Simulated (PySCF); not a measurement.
**C5H6N2S: a tour of settings**

Which settings matter for C5H6N2S (`c1nsc(C2CC2)n1`)?

Programs: PySCF 2.14.0, with density-fitted response routines of our own. Each step states its level of theory. These are calculated values for one molecule in the gas phase, unless marked as measured. Atoms count from 0, in the outputs and in this text.

## 1. The molecule as given

14 atoms, charge 0, multiplicity 1; geometry from: GFN2-xTB.

Bonds of the start (Å): C0–N1 1.30, N1–S2 1.63, S2–C3 1.76, C3–C4 1.45, C4–C5 1.51, C5–C6 1.49, C3–N7 1.30, N7–C0 1.34, C6–C4 1.51, C0–H8 1.07, C4–H9 1.08, C5–H10 1.08, C5–H11 1.08, C6–H12 1.08, C6–H13 1.08.

## 2. J couplings: mPW1PW91/cc-pVDZ

What the job is given:

```
{"job": {"kind": "j", "xc": "mPW1PW91", "basis": "cc-pVDZ"}, "charge": 0, "multiplicity": 1}
C      2.795276     0.271697     0.724498
N      2.824399    -0.279440    -0.454094
S      1.300400    -0.560138    -0.963336
C      0.649941     0.117140     0.519651
C     -0.768861     0.215184     0.809140
C     -1.742108     0.486159    -0.313119
C     -1.705816    -0.861415     0.315873
N      1.606172     0.509467     1.302122
H      3.707558     0.534177     1.228585
H     -0.966436     0.661991     1.774940
H     -2.576825     1.135884    -0.101557
H     -1.335749     0.599225    -1.306891
H     -1.273620    -1.676713    -0.244588
H     -2.515010    -1.153691     0.966635
```

Level: mPW1PW91/cc-pVDZ indirect spin-spin coupling, non-relativistic, gas phase.

Run with:

```bash
OMP_NUM_THREADS=1 python probes_run.py task.json out
```

One launch serves the whole session: the jobs run in the order shown.

Log:

```text
coarse grid: 12904 points
cycle   1  E = -701.7069516267  dE =  1.704e+00  |g| = 4.191e-01  |ddm| = 7.267e+00
cycle   2  E = -701.6524747042  dE =  5.448e-02  |g| = 6.559e-01  |ddm| = 1.550e+00
cycle   3  E = -701.7475637612  dE = -9.509e-02  |g| = 1.133e-01  |ddm| = 9.427e-01
cycle   4  E = -701.7503943972  dE = -2.831e-03  |g| = 4.527e-02  |ddm| = 2.279e-01
cycle   5  E = -701.7508990968  dE = -5.047e-04  |g| = 1.360e-02  |ddm| = 8.004e-02
cycle   6  E = -701.7509362862  dE = -3.719e-05  |g| = 6.620e-03  |ddm| = 2.665e-02
cycle   7  E = -701.7509468888  dE = -1.060e-05  |g| = 9.882e-04  |ddm| = 9.348e-03
cycle   8  E = -701.7509471101  dE = -2.213e-07  |g| = 3.946e-04  |ddm| = 1.946e-03
final grid: 122008 points
cycle   9  E = -701.7683455236  dE = -2.556e-05  |g| = 7.239e-03  |ddm| = 5.949e-02
cycle  10  E = -701.7683296577  dE =  1.587e-05  |g| = 1.037e-02  |ddm| = 3.044e-02
cycle  11  E = -701.7683589866  dE = -2.933e-05  |g| = 1.955e-03  |ddm| = 1.922e-02
cycle  12  E = -701.7683599747  dE = -9.880e-07  |g| = 2.760e-04  |ddm| = 2.843e-03
cycle  13  E = -701.7683599867  dE = -1.201e-08  |g| = 1.642e-04  |ddm| = 6.351e-04
cycle  14  E = -701.7683599925  dE = -5.889e-09  |g| = 5.110e-05  |ddm| = 2.848e-04
cycle  15  E = -701.7683599932  dE = -6.435e-10  |g| = 1.870e-05  |ddm| = 9.847e-05
converged SCF energy = -701.7683599932

Indirect spin-spin couplings (Hz)
  i      j    bonds     total        FC       PSO       DSO        SD
  0 C    1 N    1     -6.372   -10.546     5.720    -0.117    -1.430
  0 C    2 S    2     -1.186    -1.098    -0.081    -0.007         -
  0 C    3 C    2     -5.050    -4.911    -0.170     0.031         -
  0 C    4 C    3     10.761    10.804     0.029    -0.072         -
  0 C    5 C    4     -0.781    -0.736     0.021    -0.065         -
  0 C    6 C    4     -0.781    -0.736     0.020    -0.065         -
  0 C    7 N    1     -6.788    -9.707     3.496    -0.120    -0.456
  0 C    8 H    1    180.857   180.146    -0.458     1.168         -
  0 C    9 H    4     -0.529    -0.457     0.206    -0.278         -
  1 N    2 S    1     19.022    15.191     3.824    -0.021     0.028
  1 N    3 C    2     -2.598    -3.440     1.712    -0.009    -0.862
  1 N    4 C    3      1.297     1.091     0.166     0.035     0.005
  1 N    5 C    4     -0.285    -0.371    -0.019     0.030     0.075
  1 N    6 C    4     -0.283    -0.369    -0.018     0.030     0.075
  1 N    7 N    2     -0.660     0.015    -0.420    -0.006    -0.250
  1 N    8 H    2    -14.637   -15.506     0.790     0.136    -0.057
  1 N   11 H    5      0.168     0.040     0.022     0.093     0.013
  1 N   12 H    5      0.168     0.040     0.022     0.094     0.013
  2 S    3 C    1    -19.025   -11.970    -7.121     0.067         -
  2 S    4 C    2      2.698     3.152    -0.458     0.004         -
  2 S    5 C    3      0.906     0.902    -0.003     0.007         -
  2 S    6 C    3      0.916     0.912    -0.003     0.007         -
  2 S    7 N    2      2.132     0.337     1.692     0.003     0.100
  2 S    8 H    3      3.123     3.334    -0.035    -0.176         -
  2 S    9 H    3      1.375     1.512    -0.025    -0.113         -
  3 C    4 C    1     94.716    96.588    -2.234     0.361         -
  3 C    5 C    2     -2.251    -2.046    -0.254     0.050         -
  3 C    6 C    2     -2.246    -2.041    -0.254     0.050         -
  3 C    7 N    1    -12.462   -16.256     4.914    -0.130    -0.989
  3 C    8 H    3      7.657     7.997     0.238    -0.578         -
  3 C    9 H    2     -0.332    -0.074    -0.354     0.097         -
  3 C   10 H    3      2.528     2.619     0.165    -0.256         -
  3 C   11 H    3      4.593     4.551    -0.251     0.293         -
  3 C   12 H    3      4.605     4.564    -0.253     0.294         -
  3 C   13 H    3      2.523     2.614     0.165    -0.255         -
  4 C    5 C    1     25.725    26.105    -0.617     0.238         -
  4 C    6 C    1     25.717    26.096    -0.617     0.238         -
  4 C    7 N    2     -8.298    -8.491     0.213    -0.009    -0.011
  4 C    8 H    4     -0.596    -0.466     0.208    -0.337         -
  4 C    9 H    1    162.587   161.133     0.276     1.178         -
  4 C   10 H    2     -0.859    -0.944     0.286    -0.201         -
  4 C   11 H    2     -1.366    -1.482     0.273    -0.157         -
  4 C   12 H    2     -1.367    -1.484     0.273    -0.156         -
  4 C   13 H    2     -0.869    -0.954     0.286    -0.201         -
  5 C    6 C    1     26.297    27.263    -1.164     0.198         -
  5 C    7 N    3     -0.854    -0.994     0.049     0.023     0.068
  5 C    8 H    5      0.284     0.383     0.187    -0.286         -
  5 C    9 H    2     -1.359    -1.412     0.307    -0.255         -
  5 C   10 H    1    163.734   162.466     0.403     0.864         -
  5 C   11 H    1    162.722   161.389     0.385     0.947         -
  5 C   12 H    2     -1.453    -1.386     0.213    -0.280         -
  5 C   13 H    2     -1.973    -1.889     0.255    -0.339         -
  6 C    7 N    3     -0.855    -0.995     0.049     0.023     0.068
  6 C    8 H    5      0.285     0.384     0.187    -0.287         -
  6 C    9 H    2     -1.350    -1.402     0.308    -0.256         -
  6 C   10 H    2     -1.975    -1.892     0.255    -0.338         -
  6 C   11 H    2     -1.454    -1.387     0.213    -0.281         -
  6 C   12 H    1    162.703   161.369     0.386     0.948         -
  6 C   13 H    1    163.774   162.507     0.402     0.864         -
  7 N    8 H    2    -11.377   -11.971     0.527     0.117    -0.050
  7 N    9 H    3     -0.574    -0.757     0.243    -0.083     0.023
  7 N   11 H    4      0.219     0.120    -0.002     0.084     0.017
  7 N   12 H    4      0.220     0.120    -0.002     0.084     0.018
  8 H    9 H    5     -0.198     0.115     0.696    -1.009         -
  8 H   10 H    6     -0.272     0.081     0.665    -1.018         -
  8 H   11 H    6     -0.430     0.015     0.612    -1.057         -
  8 H   12 H    6     -0.430     0.016     0.614    -1.059         -
  8 H   13 H    6     -0.271     0.082     0.666    -1.019         -
  9 H   10 H    3      5.903     5.795     0.249    -0.140         -
  9 H   11 H    3      2.360     3.090     1.798    -2.528         -
  9 H   12 H    3      2.372     3.103     1.799    -2.530         -
  9 H   13 H    3      5.895     5.788     0.252    -0.145         -
 10 H   11 H    2     -6.743    -6.158     2.188    -2.773         -
 10 H   12 H    3      3.795     4.601     1.890    -2.696         -
 10 H   13 H    3      6.362     6.363     0.431    -0.431         -
 11 H   12 H    3      6.711     6.494     0.273    -0.056         -
 11 H   13 H    3      3.776     4.582     1.890    -2.695         -
 12 H   13 H    2     -6.741    -6.157     2.187    -2.772         -
```

Wall time 27 s (1 thread of Arm Neoverse V2, shared host); peak memory 0.78 GiB.

The basis is not made for couplings: without tight functions at the nuclei these values are rough.

Couplings of 1 Hz or more over one to four bonds, nine at most for each number, with means over like pairs (isotopes 13C, 1H, 15N, 33S):

```tsv
pair	bonds	J (Hz)	Fermi contact (Hz)	dihedral (°)
C0–H8	1	180.9	180.1	–
C5–H10	1	163.8	162.5	–
C5–H11	1	162.7	161.4	–
C4–H9	1	162.6	161.1	–
C3–C4	1	94.7	96.6	–
C5–C6	1	26.3	27.3	–
C4–C5	1	25.7	26.1	–
S2–C3	1	-19.0	-12.0	–
N1–S2	1	19.0	15.2	–
N1–H8	2	-14.6	-15.5	–
N7–H8	2	-11.4	-12.0	–
C4–N7	2	-8.3	-8.5	–
H10–H11	2	-6.7	-6.2	–
C0–C3	2	-5.0	-4.9	–
S2–C4	2	2.7	3.2	–
N1–C3	2	-2.6	-3.4	–
C3–C5	2	-2.2	-2.0	–
S2–N7	2	2.1	0.3	–
C0–C4	3	10.8	10.8	-180
C3–H8	3	7.7	8.0	180
H11–H12	3	6.7	6.5	0
H10–H13	3	6.4	6.4	0
H9–H10	3	5.9	5.8	2
C3–H11	3	4.6	4.6	0
H10–H12	3	3.8	4.6	146
S2–H8	3	3.1	3.3	-180
C3–H10	3	2.5	2.6	-142
```

The spin-dipole term was solved for some atoms only; pairs without it lack that part.

The response was solved for the nuclei of C, H, N alone, so couplings that need other nuclei can be missing.

Quadrupole couplings from the field gradients of the same density:

```tsv
atom	isotope	eQq/h (MHz)	η
S2	33S	-30.1	0.61
N1	14N	-4.095	0.47
N7	14N	-3.954	0.04
```

## 3. Shielding tensors: revPBE/pcSseg-1

Same as in step 2 but for these lines:

```diff
@@ -1,2 +1,2 @@
-{"job": {"kind": "j", "xc": "mPW1PW91", "basis": "cc-pVDZ"}, "charge": 0, "multiplicity": 1}
+{"job": {"kind": "nmr", "xc": "revPBE", "basis": "pcSseg-1", "pop": false}, "charge": 0, "multiplicity": 1}
 C      2.795276     0.271697     0.724498
```

With the program's defaults for keys left out, this is: GIAO revPBE/pcSseg-1 NMR shielding, non-relativistic, gas phase.

Log:

```text
coarse grid: 12904 points
cycle   1  E = -701.4723199550  dE =  1.359e+00  |g| = 5.319e-01  |ddm| = 3.784e+00
cycle   2  E = -701.2405242782  dE =  2.318e-01  |g| = 1.110e+00  |ddm| = 1.795e+00
cycle   3  E = -701.5275381133  dE = -2.870e-01  |g| = 2.525e-01  |ddm| = 1.411e+00
cycle   4  E = -701.5432921760  dE = -1.575e-02  |g| = 7.014e-02  |ddm| = 3.077e-01
cycle   5  E = -701.5444481491  dE = -1.156e-03  |g| = 1.892e-02  |ddm| = 8.611e-02
cycle   6  E = -701.5445102490  dE = -6.210e-05  |g| = 9.986e-03  |ddm| = 2.468e-02
cycle   7  E = -701.5445324082  dE = -2.216e-05  |g| = 2.099e-03  |ddm| = 1.017e-02
cycle   8  E = -701.5445334129  dE = -1.005e-06  |g| = 7.947e-04  |ddm| = 2.965e-03
final grid: 122008 points
cycle   9  E = -701.5979376599  dE = -2.968e-05  |g| = 1.611e-02  |ddm| = 4.997e-02
cycle  10  E = -701.5976359680  dE =  3.017e-04  |g| = 3.601e-02  |ddm| = 5.520e-02
cycle  11  E = -701.5979874059  dE = -3.514e-04  |g| = 8.689e-03  |ddm| = 4.601e-02
cycle  12  E = -701.5980063605  dE = -1.895e-05  |g| = 1.240e-03  |ddm| = 8.070e-03
cycle  13  E = -701.5980067122  dE = -3.516e-07  |g| = 5.329e-04  |ddm| = 1.829e-03
cycle  14  E = -701.5980067723  dE = -6.018e-08  |g| = 2.004e-04  |ddm| = 6.865e-04
cycle  15  E = -701.5980067812  dE = -8.875e-09  |g| = 7.447e-05  |ddm| = 2.354e-04
cycle  16  E = -701.5980067825  dE = -1.249e-09  |g| = 1.652e-05  |ddm| = 7.622e-05
cycle  17  E = -701.5980067825  dE = -7.026e-11  |g| = 2.549e-06  |ddm| = 2.333e-05
converged SCF energy = -701.5980067825

GIAO shielding tensors (ppm)
atom      isotropic    diamagn.    paramagn.     s11        s22        s33       span
  0 C       24.714     253.635    -228.921    -37.741     38.921     72.963    110.704
  1 N      -37.992     335.028    -373.020   -238.289    -73.062    197.374    435.663
  2 S      106.429    1059.174    -952.745    -90.176    182.279    227.184    317.361
  3 C      -15.301     259.794    -275.095    -78.854    -36.386     69.337    148.191
  4 C      162.345     248.481     -86.136    117.866    150.528    218.640    100.774
  5 C      159.862     252.009     -92.147    117.852    166.157    195.576     77.724
  6 C      159.866     252.875     -93.009    117.833    166.137    195.629     77.796
  7 N      -57.317     328.458    -385.776   -250.602   -108.836    187.487    438.089
  8 H       23.520      28.181      -4.662     19.462     24.291     26.806      7.344
  9 H       29.084      31.561      -2.477     21.411     27.580     38.261     16.850
 10 H       30.221      30.045       0.176     24.651     26.452     39.560     14.909
 11 H       30.985      31.789      -0.804     25.126     30.192     37.636     12.510
 12 H       30.986      31.829      -0.843     25.119     30.196     37.643     12.523
 13 H       30.215      30.015       0.200     24.646     26.452     39.548     14.902
```

Wall time 32 s (1 thread of Arm Neoverse V2, shared host); peak memory 0.69 GiB.

Shifts follow as δ = σ(reference) − σ, with reference shieldings (ppm) from runs at the same level and on the same kind of geometry: 1H TMS 31.77, 13C TMS 182.7, 15N NH3 265.4. The references are single molecules in the gas phase, so shifts against H2O, NH3, PH3, H3PO4 or CFCl3 are not on the usual liquid scales and can be off by tens of ppm. Atoms listed in one row are averaged.

```tsv
atoms	environment	σ (ppm)	δ (ppm)
C3	substituted aromatic carbon next to a ring nitrogen	-15.3	198.0
C0	aromatic CH between two ring heteroatoms	24.7	158.0
C5, C6	three-membered-ring carbon	159.9	22.8
C4	three-membered-ring carbon	162.3	20.4
H8	hydrogen on an aromatic CH between two ring heteroatoms	23.52	8.25
H9	hydrogen on a three-membered-ring carbon	29.08	2.68
H10, H13	hydrogen on a three-membered-ring carbon	30.22	1.55
H11, H12	hydrogen on a three-membered-ring carbon	30.99	0.78
N7	pyridine-type nitrogen of an azole	-57.3	322.7
N1	pyridine-type nitrogen of an azole	-38.0	303.4
S2	aromatic ring sulfur	106	–
```

Ring of atoms C0, N1, S2, C3, N7: NICS(0) -12.9, NICS(1) -11.7, NICS(1)zz -28.6 ppm (means of both faces).

Ring of atoms C4, C5, C6: NICS(0) -40.8, NICS(1) -7.0, NICS(1)zz -23.9 ppm (means of both faces). The ring holds saturated atoms, so no π current runs round it: these values come from its σ bonds, any local π bonds and neighbouring rings, and say nothing of aromaticity.

In rings of three or four atoms NICS is ruled by the nearby σ bonds, so it says little on aromaticity.

Orbitals, density, ELF and potential are computed afterwards from the orbital file.

Frontier orbitals at revPBE/pcSseg-1, with the share of their density that lies nearest to each atom:

```tsv
orbital	energy (eV)	lies on
HOMO	-6.32	S2 25 %; N1 18 %; C0, C3 about 14 % each
LUMO	-1.95	C3 28 %; N1 20 %; S2 20 %
```

ELF in a plane through or near 8 of the atoms.

Ten even steps from '0' (0.00) to '9' (1.00):
```
0000000000000000000000000000
0000000000000000000000000000
0000000000000000000000000000
0000000000100013200000000000
0000000015640089950000000000
0000120038981099980000000000
0001894038982099960000000000
0007999457273366730000000000
0008999558383739331000000000
0005999247657472665200000000
0000134453153553478610000000
0000004776378600268620000000
0000038457323600024310000000
0000169967272610001100000000
0000169974325830000000000000
0000015411799830000000000000
0000000000477610000000000000
0000000000133200000000000000
0000000000000000000000000000
0000000000000000000000000000
```
The map spans 12.8 Å across and 8.6 Å up, centred on the molecule. Atoms in the plane (x, y in Å): C0 (-2.8, 0.2), N1 (-2.7, -1.1), S2 (-1.1, -1.5), C3 (-0.7, 0.2), C4 (0.7, 0.6), N7 (-1.7, 0.9), H8 (-3.8, 0.7), H9 (0.8, 1.7).

On the surface of density 0.002 e/bohr³ the electrostatic potential runs from -1.50 V near N1 to 1.07 V near H12.

## 4. Ultraviolet spectrum: B97-D/IGLO-II

Same as in step 3 but for these lines:

```diff
@@ -1,2 +1,2 @@
-{"job": {"kind": "nmr", "xc": "revPBE", "basis": "pcSseg-1", "pop": false}, "charge": 0, "multiplicity": 1}
+{"job": {"kind": "uv", "xc": "B97-D", "basis": "IGLO-II", "nstates": 3, "ntriplets": 0, "tda": true, "scf": {"aux": "def2-qzvpp-jkfit"}}, "charge": 0, "multiplicity": 1}
 C      2.795276     0.271697     0.724498
```

Method: TDA B97-D/IGLO-II, vertical, gas phase, core orbitals frozen in the response.

Log:

```text
final grid: 122008 points
cycle   1  E = -701.5509633615  dE =  1.322e+00  |g| = 5.722e-01  |ddm| = 3.380e+00
cycle   2  E = -701.2967102209  dE =  2.543e-01  |g| = 1.172e+00  |ddm| = 1.652e+00
cycle   3  E = -701.6071420862  dE = -3.104e-01  |g| = 2.748e-01  |ddm| = 1.293e+00
cycle   4  E = -701.6247145366  dE = -1.757e-02  |g| = 1.000e-01  |ddm| = 3.231e-01
cycle   5  E = -701.6271498564  dE = -2.435e-03  |g| = 2.559e-02  |ddm| = 1.061e-01
cycle   6  E = -701.6272602464  dE = -1.104e-04  |g| = 1.419e-02  |ddm| = 3.410e-02
cycle   7  E = -701.6273013941  dE = -4.115e-05  |g| = 6.413e-03  |ddm| = 1.678e-02
cycle   8  E = -701.6273109723  dE = -9.578e-06  |g| = 1.978e-03  |ddm| = 6.125e-03
cycle   9  E = -701.6273118177  dE = -8.454e-07  |g| = 4.250e-04  |ddm| = 1.871e-03
cycle  10  E = -701.6273118573  dE = -3.961e-08  |g| = 1.234e-04  |ddm| = 4.776e-04
cycle  11  E = -701.6273118593  dE = -1.996e-09  |g| = 7.170e-05  |ddm| = 1.475e-04
cycle  12  E = -701.6273118607  dE = -1.388e-09  |g| = 6.311e-06  |ddm| = 7.241e-05
cycle  13  E = -701.6273118607  dE = -1.137e-11  |g| = 1.378e-06  |ddm| = 7.224e-06
converged SCF energy = -701.6273118607

Static polarisability (au): isotropic 80.310, principal 54.002 79.121 107.808

Singlet excitations
state   eV       nm        f      main configurations
  1   4.7538    260.8   0.00198   H-1->L 0.99
  2   5.4268    228.5   0.14227   H->L 0.84
  3   5.5245    224.4   0.00244   H->L+1 0.68, H-2->L 0.32
```

Run time: 31 s. Hardware: 1 thread of Arm Neoverse V2, shared host; peak memory 0.71 GiB.

Frontier orbitals and where they lie:

```tsv
orbital	eV	atoms
HOMO−3	-7.30	N7 35 %, S2 33 %, N1 9 %
HOMO−2	-7.27	N1 41 %, N7 19 %, S2 17 %
HOMO−1	-6.54	N7 50 %, N1 29 %, S2 9 %
HOMO	-6.25	S2 28 %, N1 17 %, C0 16 %
LUMO	-1.90	C3 29 %, S2 21 %, N1 20 %
LUMO+1	-0.80	S2 59 %, N1 14 %, C3 8 %
LUMO+2	0.05	C0 34 %, N7 31 %, N1 11 %
```

With each of the 3 states as a Gaussian band of 0.4 eV half-width at 1/e, the curve within the window shown has maxima at 229 nm (ε 5,900) L/(mol cm). Beyond the last state computed it falls off for lack of states. The curve at chosen wavelengths:

(nm, ε (L/mol/cm)): (213, 2200), (216, 3150), (220, 4438), (223, 5228), (227, 5808), (230, 5816), (233, 5481), (237, 4647), (240, 3873), (244, 2835), (247, 2143), (250, 1568), (254, 992), (257, 689), (261, 419), (264, 290), (267, 203), (271, 130), (274, 95), (278, 64), (281, 49), (284, 37), (288, 25), (291, 19), (295, 13), (298, 9)

Leading natural transition orbitals of singlet state 2: the hole lies on S2 28 %; C0, C4 about 12 % each; N1 12 %; the particle on C3 28 %; S2 20 %; N1 18 %.

Leading natural transition orbitals of singlet state 1: the hole lies on N7 56 %; N1 25 %; S2 9 %; the particle on C3 27 %; N1 21 %; S2 21 %.

Ground-state properties from the same run:

```tsv
property	computed
dipole moment (D)	2.74
polarisability (Å³)	11.90
HOMO–LUMO gap (eV)	4.35
−ε(HOMO) (eV)	6.25
```

[end of part 1 of 2]
